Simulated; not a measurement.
# Ca started on a Sr site and Sr started on a Hf site in perovskite SrHfO3, 40 atoms, charge 0

Wanted: geometry and frontier levels of the defect cell, compared across PBEsol and HSE06.

All numbers are computed with an electronic-structure code (PAW, plane waves).

## (1) Starting point

40 atoms (8 Sr, 1 Ca, 7 Hf, 24 O); a = 8.211 Å, b = 8.211 Å, c = 8.211 Å, α = 90.00°, β = 90.00°, γ = 90.00°. All atoms were shaken off their sites by about 0.02 Å along each axis. Defect site 1: (0.500, 0.500, 0.500). Defect site 2: (0.250, 0.250, 0.250).

The runs, in order: (2) PBEsol relaxation at the single k point (¼, ¼, ¼), on 8 threads of AMD EPYC 9R45; (3) HSE06 single point at the single k point (¼, ¼, ¼), on 8 threads of AMD EPYC 9R45.

## (2) Relaxing the atoms with PBEsol

Input file in.yaml:

```yaml
crystal:
  lattice:
    - [8.211132, 0.000000, 0.000000]
    - [0.000000, 8.211132, 0.000000]
    - [0.000000, 0.000000, 8.211132]
  atoms:
    - { symbol: Sr, position: [0.998439, 0.998791, 0.004506] }
    - { symbol: Sr, position: [0.997109, 0.001768, 0.496992] }
    - { symbol: Sr, position: [0.005020, 0.494600, 0.001191] }
    - { symbol: Sr, position: [0.000189, 0.498172, 0.496962] }
    - { symbol: Sr, position: [0.499466, 0.998871, 0.002036] }
    - { symbol: Sr, position: [0.499789, 0.003582, 0.500624] }
    - { symbol: Sr, position: [0.499889, 0.501786, 0.998314] }
    - { symbol: Sr, position: [0.246761, 0.250664, 0.248459] }
    - { symbol: Ca, position: [0.501936, 0.500746, 0.499340] }
    - { symbol: Hf, position: [0.253266, 0.247097, 0.749181] }
    - { symbol: Hf, position: [0.249038, 0.749252, 0.248821] }
    - { symbol: Hf, position: [0.250894, 0.753014, 0.751770] }
    - { symbol: Hf, position: [0.752757, 0.247688, 0.254014] }
    - { symbol: Hf, position: [0.750153, 0.249220, 0.745708] }
    - { symbol: Hf, position: [0.750667, 0.749216, 0.248103] }
    - { symbol: Hf, position: [0.749981, 0.746837, 0.751942] }
    - { symbol: O, position: [0.250099, 0.246916, 0.998368] }
    - { symbol: O, position: [0.251566, 0.243692, 0.502484] }
    - { symbol: O, position: [0.251034, 0.755810, 0.998136] }
    - { symbol: O, position: [0.247599, 0.750415, 0.499653] }
    - { symbol: O, position: [0.751495, 0.251853, 0.003102] }
    - { symbol: O, position: [0.747773, 0.249452, 0.500119] }
    - { symbol: O, position: [0.747943, 0.751432, 0.000473] }
    - { symbol: O, position: [0.756534, 0.751064, 0.495878] }
    - { symbol: O, position: [0.000328, 0.249644, 0.245538] }
    - { symbol: O, position: [0.997326, 0.247513, 0.749907] }
    - { symbol: O, position: [0.997753, 0.747736, 0.253686] }
    - { symbol: O, position: [0.003112, 0.750505, 0.751419] }
    - { symbol: O, position: [0.498797, 0.249756, 0.244402] }
    - { symbol: O, position: [0.498836, 0.244409, 0.745152] }
    - { symbol: O, position: [0.500500, 0.747606, 0.242148] }
    - { symbol: O, position: [0.501219, 0.752389, 0.751505] }
    - { symbol: O, position: [0.252595, 0.000963, 0.247630] }
    - { symbol: O, position: [0.244722, 0.001808, 0.752529] }
    - { symbol: O, position: [0.251174, 0.505256, 0.249662] }
    - { symbol: O, position: [0.247317, 0.502012, 0.752208] }
    - { symbol: O, position: [0.744851, 0.999782, 0.252606] }
    - { symbol: O, position: [0.751069, 0.998537, 0.747599] }
    - { symbol: O, position: [0.749106, 0.497145, 0.246633] }
    - { symbol: O, position: [0.748459, 0.499709, 0.751517] }
  symmetry: { detect: false }
kpoints:
  mp_grid: { grid: [1, 1, 1], shift: [0.25, 0.25, 0.25] }
hamiltonian:
  xc: pbesol
scf:
  occupations: { method: fermi_dirac, width: 0.01 }
relax:
  f_tol: 0.03
  max_steps: 80
  escape_saddle: false
  adjacent_minimum: "off"
output:
  forces: true
  eigenvalues: true
  populations: true
```

Launch:

```sh
dft run in.yaml --threads 8 --pin off --max-ram 13300MiB --runs-dir r --events-out ev --progress --plain
```

What it wrote:

```text
Pseudopotentials: kind: paw
Functional definition: PBEsol
  exchange = pbesol_x
  correlation = pbesol_c
Crystal: 40 atoms, lattice volume = 553.617 Å³
Basis set: ecut = 420 eV, 10827 PW (Γ), exchange–correlation on 120×120×120 points (8 copies of the dense FFT grid, shifted against one another)
Bands: 250, of which v1, the nominal top of the filled ones, is band 208 counted from 1 (207 counted from 0)
Symmetry: 1 space group operations
k-points: 1
Non-local potential: Sr, projectors of the file, l = 0: 3, l = 1: 2, l = 2: 2
Non-local potential: Ca, projectors of the file, l = 0: 3, l = 1: 2, l = 2: 2
Non-local potential: Hf, projectors of the file, l = 0: 3, l = 1: 2, l = 2: 2, l = 3: 3
Non-local potential: O, projectors of the file, l = 0: 2, l = 1: 2, l = 2: 1
PAW form: soft (Blöchl's): semilocal exchange-correlation on the pseudo side does not see the compensation charge
PAW frozen core: Sr, regenerated for the run's functional, and the local potential with it (the file was generated under x = pbe(κ = 0.804, μ = 0.2195149727645171), c = pbe(β = 0.06672455060314922))
PAW frozen core: Ca, regenerated for the run's functional, and the local potential with it (the file was generated under x = pbe(κ = 0.804, μ = 0.2195149727645171), c = pbe(β = 0.06672455060314922))
PAW frozen core: Hf, regenerated for the run's functional, and the local potential with it (the file was generated under x = pbe(κ = 0.804, μ = 0.2195149727645171), c = pbe(β = 0.06672455060314922))
PAW frozen core: O, regenerated for the run's functional, and the local potential with it (the file was generated under x = pbe(κ = 0.804, μ = 0.2195149727645171), c = pbe(β = 0.06672455060314922))
PAW one-centre angular grid: Sr, 110 points (default); XC on 64 Gauss nodes
PAW one-centre angular grid: Ca, 110 points (default); XC on 64 Gauss nodes
PAW one-centre angular grid: Hf, 590 points (default); XC on 64 Gauss nodes
PAW one-centre angular grid: O, 110 points (default); XC on 64 Gauss nodes
Initial density: superposition of atomic densities (neutral atoms: chi_scale 0, normalization atom), corrected by the library's trained network
Initial wavefunctions: pseudopotential atomic-orbital guess
Functional: x = pbesol(κ = 0.804, μ = 0.12345679012345678), c = pbesol(β = 0.046)
SCF iter   1: F=—  HF=-152440.050817 eV  |F-HF|=—  |Δ(HF+E_count)|=         —  Δρ=2.85e-2  dr2=6.70e0  ethr=1.77e-3  ⟨swp⟩=8.0  Hψ=1102  notcnv=0  defer=30
preconditioner: auto → LDOS  [insulator: Δε(μ)=0.046 eV  Ē_g=16.480 eV  σ=0.010 eV  W_gap=0.82  n_scr=170 (ndim 8)  ℏωp=31.0 eV  f_vac=0.016  D(μ)=35.41/eV (n_scr^D=364)  ε∞_Penn≈4.5  β→1.0]
SCF iter   2: F=—  HF=-152440.392087 eV  |F-HF|=—  |Δ(HF+E_count)|=   3.41e-1  Δρ=3.82e-2  dr2=8.78e0  ethr=1.61e-3  ⟨swp⟩=3.0  Hψ=474  notcnv=0  defer=32
SCF iter   3: F=—  HF=-152439.190229 eV  |F-HF|=—  |Δ(HF+E_count)|=    1.20e0  Δρ=2.45e-2  dr2=3.61e0  ethr=1.61e-3  ⟨swp⟩=3.0  Hψ=371  notcnv=0  defer=32
SCF iter   4: F=—  HF=-152439.054107 eV  |F-HF|=—  |Δ(HF+E_count)|=   1.36e-1  Δρ=1.21e-2  dr2=1.03e0  ethr=8.68e-4  ⟨swp⟩=2.0  Hψ=295  notcnv=0  defer=32
SCF iter   5: F=—  HF=-152438.993329 eV  |F-HF|=—  |Δ(HF+E_count)|=   6.08e-2  Δρ=1.14e-2  dr2=1.00e0  ethr=2.48e-4  ⟨swp⟩=2.0  Hψ=306  notcnv=0  defer=32
SCF iter   6: F=—  HF=-152438.940609 eV  |F-HF|=—  |Δ(HF+E_count)|=   5.27e-2  Δρ=9.41e-3  dr2=5.78e-1  ethr=2.40e-4  ⟨swp⟩=2.0  Hψ=418  notcnv=0  defer=32
SCF iter   7: F=—  HF=-152438.904923 eV  |F-HF|=—  |Δ(HF+E_count)|=   3.57e-2  Δρ=1.21e-2  dr2=7.78e-1  ethr=1.39e-4  ⟨swp⟩=2.0  Hψ=295  notcnv=0  defer=32
SCF iter   8: F=—  HF=-152438.888063 eV  |F-HF|=—  |Δ(HF+E_count)|=   1.69e-2  Δρ=7.54e-3  dr2=2.77e-1  ethr=1.39e-4  ⟨swp⟩=1.0  Hψ=218  notcnv=0  defer=32
SCF iter   9: F=—  HF=-152438.877008 eV  |F-HF|=—  |Δ(HF+E_count)|=   1.11e-2  Δρ=4.30e-3  dr2=1.56e-1  ethr=6.66e-5  ⟨swp⟩=2.0  Hψ=227  notcnv=0  defer=32
SCF iter  10: F=—  HF=-152438.872577 eV  |F-HF|=—  |Δ(HF+E_count)|=   4.43e-3  Δρ=5.50e-3  dr2=1.50e-1  ethr=3.76e-5  ⟨swp⟩=2.0  Hψ=289  notcnv=0  defer=32
SCF iter  11: F=—  HF=-152438.869150 eV  |F-HF|=—  |Δ(HF+E_count)|=   3.43e-3  Δρ=3.93e-3  dr2=8.22e-2  ethr=3.59e-5  ⟨swp⟩=2.0  Hψ=316  notcnv=0  defer=32
SCF iter  12: F=—  HF=-152438.867116 eV  |F-HF|=—  |Δ(HF+E_count)|=   2.03e-3  Δρ=3.42e-3  dr2=6.75e-2  ethr=1.97e-5  ⟨swp⟩=2.0  Hψ=430  notcnv=0  defer=32
SCF iter  13: F=—  HF=-152438.861318 eV  |F-HF|=—  |Δ(HF+E_count)|=   5.80e-3  Δρ=2.53e-3  dr2=4.55e-2  ethr=1.62e-5  ⟨swp⟩=2.0  Hψ=306  notcnv=0  defer=32
SCF iter  14: F=—  HF=-152438.858247 eV  |F-HF|=—  |Δ(HF+E_count)|=   3.07e-3  Δρ=2.00e-3  dr2=3.37e-2  ethr=1.09e-5  ⟨swp⟩=2.0  Hψ=291  notcnv=0  defer=32
SCF iter  15: F=—  HF=-152438.857388 eV  |F-HF|=—  |Δ(HF+E_count)|=   8.58e-4  Δρ=1.88e-3  dr2=3.02e-2  ethr=8.09e-6  ⟨swp⟩=2.0  Hψ=224  notcnv=0  defer=32
SCF iter  16: F=—  HF=-152438.856652 eV  |F-HF|=—  |Δ(HF+E_count)|=   7.36e-4  Δρ=1.49e-3  dr2=2.13e-2  ethr=7.26e-6  ⟨swp⟩=2.0  Hψ=342  notcnv=0  defer=32
SCF iter  17: F=—  HF=-152438.856236 eV  |F-HF|=—  |Δ(HF+E_count)|=   4.16e-4  Δρ=1.40e-3  dr2=1.67e-2  ethr=5.11e-6  ⟨swp⟩=2.0  Hψ=354  notcnv=0  defer=32
SCF iter  18: F=—  HF=-152438.855564 eV  |F-HF|=—  |Δ(HF+E_count)|=   6.71e-4  Δρ=1.30e-3  dr2=1.33e-2  ethr=4.03e-6  ⟨swp⟩=1.0  Hψ=218  notcnv=0  defer=32
SCF iter  19: F=—  HF=-152438.855121 eV  |F-HF|=—  |Δ(HF+E_count)|=   4.44e-4  Δρ=1.27e-3  dr2=1.10e-2  ethr=3.19e-6  ⟨swp⟩=1.0  Hψ=218  notcnv=0  defer=32
SCF iter  20: F=—  HF=-152438.855012 eV  |F-HF|=—  |Δ(HF+E_count)|=   1.09e-4  Δρ=9.56e-4  dr2=6.10e-3  ethr=2.63e-6  ⟨swp⟩=1.0  Hψ=218  notcnv=0  defer=32
[... from here the SCF cycle lines were not kept, up to the last twenty ...]
relax step   1: F+E_penalty+E_count = -152438.85358804 eV  Δ(F+E_penalty+E_count) = +0.000e0 eV  max|allowed force component| = 4.245e0 eV/Å  Δτ_max = 0.0000 Å  (38 SCF iters, dr2 threshold 2.25e-5 eV, accepted)
[... from here on, the SCF cycles and remarks between the steps are left out ...]
relax step   2: F+E_penalty+E_count = -152439.99501821 eV  Δ(F+E_penalty+E_count) = -1.141e0 eV  max|allowed force component| = 1.315e0 eV/Å  Δτ_max = 0.1950 Å  (42 SCF iters, dr2 threshold 1.00e-4 eV, accepted)
relax step   3: F+E_penalty+E_count = -152440.51617517 eV  Δ(F+E_penalty+E_count) = -5.212e-1 eV  max|allowed force component| = 2.956e-1 eV/Å  Δτ_max = 0.2000 Å  (15 SCF iters, dr2 threshold 1.00e-4 eV, accepted)
relax step   4: F+E_penalty+E_count = -152440.76154772 eV  Δ(F+E_penalty+E_count) = -2.454e-1 eV  max|allowed force component| = 5.818e-1 eV/Å  Δτ_max = 0.1549 Å  (19 SCF iters, dr2 threshold 5.46e-6 eV, accepted)
relax step   5: F+E_penalty+E_count = -152441.08658391 eV  Δ(F+E_penalty+E_count) = -3.250e-1 eV  max|allowed force component| = 6.160e-1 eV/Å  Δτ_max = 0.1948 Å  (15 SCF iters, dr2 threshold 2.12e-5 eV, accepted)
relax step   6: F+E_penalty+E_count = -152441.57200842 eV  Δ(F+E_penalty+E_count) = -4.854e-1 eV  max|allowed force component| = 1.678e0 eV/Å  Δτ_max = 0.1949 Å  (15 SCF iters, dr2 threshold 1.00e-4 eV, accepted)
relax step   7: F+E_penalty+E_count = -152442.51194234 eV  Δ(F+E_penalty+E_count) = -9.399e-1 eV  max|allowed force component| = 1.597e0 eV/Å  Δτ_max = 0.1999 Å  (15 SCF iters, dr2 threshold 1.00e-4 eV, accepted)
relax step   8: F+E_penalty+E_count = -152443.19424216 eV  Δ(F+E_penalty+E_count) = -6.823e-1 eV  max|allowed force component| = 7.517e-1 eV/Å  Δτ_max = 0.1948 Å  (13 SCF iters, dr2 threshold 1.00e-4 eV, accepted)
relax step   9: F+E_penalty+E_count = -152443.63611265 eV  Δ(F+E_penalty+E_count) = -4.419e-1 eV  max|allowed force component| = 6.424e-1 eV/Å  Δτ_max = 0.1960 Å  (16 SCF iters, dr2 threshold 1.00e-4 eV, accepted)
relax step  10: F+E_penalty+E_count = -152443.89923368 eV  Δ(F+E_penalty+E_count) = -2.631e-1 eV  max|allowed force component| = 5.410e-1 eV/Å  Δτ_max = 0.1951 Å  (15 SCF iters, dr2 threshold 9.15e-5 eV, accepted)
relax step  11: F+E_penalty+E_count = -152444.13265135 eV  Δ(F+E_penalty+E_count) = -2.334e-1 eV  max|allowed force component| = 4.838e-1 eV/Å  Δτ_max = 0.1954 Å  (14 SCF iters, dr2 threshold 1.00e-4 eV, accepted)
relax step  12: F+E_penalty+E_count = -152444.30782973 eV  Δ(F+E_penalty+E_count) = -1.752e-1 eV  max|allowed force component| = 1.370e-1 eV/Å  Δτ_max = 0.2000 Å  (13 SCF iters, dr2 threshold 1.00e-4 eV, accepted)
relax step  13: F+E_penalty+E_count = -152444.32509491 eV  Δ(F+E_penalty+E_count) = -1.727e-2 eV  max|allowed force component| = 2.009e-1 eV/Å  Δτ_max = 0.2000 Å  (20 SCF iters, dr2 threshold 1.51e-6 eV, accepted)
relax step  14: F+E_penalty+E_count = -152444.35841287 eV  Δ(F+E_penalty+E_count) = -3.332e-2 eV  max|allowed force component| = 1.736e-1 eV/Å  Δτ_max = 0.1769 Å  (19 SCF iters, dr2 threshold 3.24e-6 eV, accepted)
relax step  15: F+E_penalty+E_count = -152444.36904029 eV  Δ(F+E_penalty+E_count) = -1.063e-2 eV  max|allowed force component| = 3.403e-1 eV/Å  Δτ_max = 0.1968 Å  (14 SCF iters, dr2 threshold 2.25e-5 eV, accepted)
relax step  16: F+E_penalty+E_count = -152444.45137143 eV  Δ(F+E_penalty+E_count) = -8.233e-2 eV  max|allowed force component| = 2.229e-1 eV/Å  Δτ_max = 0.1261 Å  (11 SCF iters, dr2 threshold 8.65e-5 eV, accepted)
relax step  17: F+E_penalty+E_count = -152444.45868166 eV  Δ(F+E_penalty+E_count) = -7.310e-3 eV  max|allowed force component| = 9.641e-2 eV/Å  Δτ_max = 0.0262 Å  (10 SCF iters, dr2 threshold 2.13e-5 eV, accepted)
relax step  18: F+E_penalty+E_count = -152444.45957327 eV  Δ(F+E_penalty+E_count) = -8.916e-4 eV  max|allowed force component| = 3.738e-2 eV/Å  Δτ_max = 0.0206 Å  (11 SCF iters, dr2 threshold 1.74e-6 eV, accepted)
relax step  19: F+E_penalty+E_count = -152444.45990451 eV  Δ(F+E_penalty+E_count) = -3.312e-4 eV  max|allowed force component| = 1.373e-2 eV/Å  Δτ_max = 0.0075 Å  (13 SCF iters, accepted)
SCF converged after 13 iterations
Free energy (F): -152444.459905 eV
Harris-Foulkes:  -152444.459905 eV  (|F-HF|=4.75e-8)
Internal energy: -152444.443834 eV  (E = F + TS)
E sigma→0 (E₀):  -152444.451869 eV
Entropy (-TS):   -0.016070 eV (-0.402 meV/atom)
Fermi energy:    10.036952 eV
--- Per-component energies (eV) ---
  E_band       = -1148.478118
  E_kinetic    = 9400.196555
  E_local      = -60621.944785  (includes V_loc(G=0)·N_el)
  E_nonlocal   = -5805.538700
  E_hartree    = 26389.731723
  E_xc         = -5356.025754
  E_vxc        = -5587.364020  (∫ρ·V_xc dr)
  E_paw        = -73299.299652  (= ΣΔE_a)
  E_vpaw       = 8686.649732  (= ΣTr[D̂ρ^β])
  E_aug_tail   = 0.058595  (compensation charges beyond the density's cutoff)
  E_ewald      = -43162.419941
  E_core_change = 10.798124  (= ΣΔE_core)
  E_smearing   = -0.016070  (= −TS)
  E_closure    = 0.000000  (closes the sum)
  Σ components = -152444.459905   (vs F -152444.459905, Δ=0.00e0)
--- Forces (eV/Å), atoms counted from 1 ---
  atom   1  Sr     0.00051606     0.00471794    -0.00135734
  atom   2  Sr    -0.00041664     0.00000383     0.00086532
  atom   3  Sr    -0.00231491    -0.00257142    -0.00346209
  atom   4  Sr    -0.00416430    -0.00094149     0.00201346
  atom   5  Sr    -0.00134348    -0.00187622    -0.00031093
  atom   6  Sr     0.00306853     0.00071241    -0.00018874
  atom   7  Sr     0.00315130    -0.00134006    -0.00268162
  atom   8  Sr     0.00396867     0.00005390     0.00302845
  atom   9  Ca     0.00604954    -0.00382188    -0.00012143
  atom  10  Hf    -0.00098126     0.00108251     0.00115546
  atom  11  Hf     0.00268506     0.00097667     0.00072275
  atom  12  Hf    -0.00178159     0.00128349    -0.00298202
  atom  13  Hf    -0.01314499     0.00415236     0.01178052
  atom  14  Hf    -0.00286350     0.00385044    -0.01373220
  atom  15  Hf     0.00018322    -0.00143385     0.00471860
  atom  16  Hf     0.00349962    -0.00353203    -0.00145284
  atom  17  O      0.00262950    -0.00334800     0.00143874
  atom  18  O     -0.00402522    -0.00241830     0.00054784
  atom  19  O      0.00019067     0.00104637     0.00057082
  atom  20  O      0.00049901    -0.00214537    -0.00108683
  atom  21  O      0.00275836    -0.00280358    -0.00086308
  atom  22  O     -0.00238214    -0.00077443     0.00251111
  atom  23  O      0.00075540    -0.00009281     0.00961950
  atom  24  O      0.00032810    -0.00044873    -0.00407768
  atom  25  O     -0.00043945    -0.00222965    -0.00236691
  atom  26  O      0.00419104    -0.00055256    -0.00015950
  atom  27  O      0.00276248    -0.00039849    -0.00216776
  atom  28  O      0.00281900     0.00091859     0.00164164
  atom  29  O      0.00360944    -0.00122293    -0.00229385
  atom  30  O     -0.00672625     0.00055475     0.00218651
  atom  31  O     -0.00125423     0.00160852    -0.00118449
  atom  32  O      0.00040658    -0.00015098     0.00091564
  atom  33  O     -0.00125491     0.00553085    -0.00263449
  atom  34  O      0.00016003     0.01012902     0.00123378
  atom  35  O      0.00003989    -0.00005067    -0.00092538
  atom  36  O     -0.00020922    -0.00382933     0.00082451
  atom  37  O      0.00012173    -0.00272142    -0.00155848
  atom  38  O     -0.00082381    -0.00245756     0.00110342
  atom  39  O     -0.00065986     0.00450270    -0.00309433
  atom  40  O      0.00033594     0.00007480     0.00189757
  max |Σ_I F_I| component: 7.37e-5 eV/Å
--- Band table (eV) ---
  k-point 0: bands = [... 196 lower levels ..., "9.5198", "9.5449", "9.5914", "9.6116", "9.6693", "9.6953", "9.7438", "9.7702", "9.8405", "9.8647", "9.9643", "10.0185", "10.0554", "14.7110", "14.7864", "14.9032", "15.3010", "15.3774", "15.4446", "15.6797", "15.7175", "15.8306", "15.9470", "16.0128", ... 30 higher levels ...]
--- Relaxed structure (19 steps of the walk, 19 accepted, 0 SCFs on fresh bases) ---
  F+E_penalty+E_count = -152444.45990451 eV   max|allowed force component| = 1.373e-2 eV/Å
  atoms:
    - { symbol: Sr, position: [1.007304779838097, 0.9898551114049, 0.026171398774044917] }
    - { symbol: Sr, position: [1.010607191171141, -0.01009622988714885, 0.5175887347155491] }
[... 1 atom left out ...]
    - { symbol: Sr, position: [-0.02157842323661238, 0.5099991297896092, 0.49660861283013735] }
[... 1 atom left out ...]
    - { symbol: Sr, position: [0.5139662519819248, -0.003704417579926753, 0.5157877406459277] }
[... 1 atom left out ...]
    - { symbol: Sr, position: [0.24750375278271575, 0.25216258354450516, 0.24753766850492886] }
    - { symbol: Ca, position: [0.4772289706680499, 0.4852311863929303, 0.49106383339017207] }
[... 8 atoms left out ...]
    - { symbol: O, position: [0.3278634312346318, 0.22320266427920052, 0.5171761358151042] }
[... 3 atoms left out ...]
    - { symbol: O, position: [0.7009051170724507, 0.2894125248981647, 0.4971417163670216] }
[... 6 atoms left out ...]
    - { symbol: O, position: [0.5221706350260801, 0.2817761159395829, 0.17606297549601263] }
    - { symbol: O, position: [0.5036309880456564, 0.2215351029163936, 0.7940664555688923] }
[... 4 atoms left out ...]
    - { symbol: O, position: [0.23266990948028285, 0.5183411799847947, 0.34124269829551385] }
[... 5 atoms left out; the next input holds them all, rounded ...]
--- Löwdin populations: 40 sites ---
  site symbol       q [e]
     0     Sr      8.2569
     1     Sr      8.2559
     2     Sr      8.2530
     3     Sr      8.2535
     4     Sr      8.2563
     5     Sr      8.2525
     6     Sr      8.2543
     7     Sr      8.2582
     8     Ca      8.2848
     9     Hf     24.8548
    10     Hf     24.8516
    11     Hf     24.8313
    12     Hf     24.8578
    13     Hf     24.8344
    14     Hf     24.8355
    15     Hf     24.8559
    16      O      6.9444
    17      O      6.9429
    18      O      6.8384
    19      O      6.8273
    20      O      6.8158
    21      O      6.8455
    22      O      6.8579
    23      O      6.8351
    24      O      6.9486
    25      O      6.8459
    26      O      6.8591
    27      O      6.8662
    28      O      6.9186
    29      O      6.8198
    30      O      6.7980
    31      O      6.8338
    32      O      6.9332
    33      O      6.8340
    34      O      6.9497
    35      O      6.8562
    36      O      6.8392
    37      O      6.8582
    38      O      6.8459
    39      O      6.8489
  spilling = 0.007189 (of n_electrons = 416.000000)
```

Wall time 60 s (8 threads of AMD EPYC 9R45, shared host); peak memory 1.2 GiB.

Step by step:

```csv
accepted step,energy change (eV),largest force component (eV/Å),SCF cycles
1,0.000,4.245,38
2,-1.141,1.315,42
3,-1.663,0.296,15
4,-1.908,0.582,19
5,-2.233,0.616,15
6,-2.718,1.678,15
7,-3.658,1.597,15
8,-4.341,0.752,13
9,-4.783,0.642,16
10,-5.046,0.541,15
11,-5.279,0.484,14
12,-5.454,0.137,13
13,-5.472,0.201,20
14,-5.505,0.174,19
15,-5.515,0.340,14
16,-5.598,0.223,11
17,-5.605,0.096,10
18,-5.606,0.037,11
19,-5.606,0.014,13
```

Largest shifts, less the median shift:

```csv
atom,shift (Å),dx,dy,dz
O35,0.771,-0.140,0.101,0.751
O25,0.747,-0.152,-0.645,0.344
O17,0.729,-0.292,0.645,-0.172
O18,0.673,0.638,-0.174,0.120
O29,0.650,0.204,0.257,-0.562
O33,0.618,0.292,-0.192,-0.510
O36,0.546,0.415,0.058,-0.351
O39,0.524,0.501,-0.021,-0.151
```

Neighbours of the placed atom Ca9, before and after:

```csv
atom,before (Å),after (Å),own shift (Å)
O36,2.947,2.338,0.538
O35,2.906,2.371,0.775
O22,2.887,2.442,0.506
O18,2.947,2.486,0.660
O24,2.932,2.665,0.505
O31,2.927,2.836,0.424
O29,2.938,3.101,0.649
O20,2.926,3.150,0.523
```

Levels at the Fermi energy are partly filled, so no gap is read here.

(Part 1 of 2 ends here.)
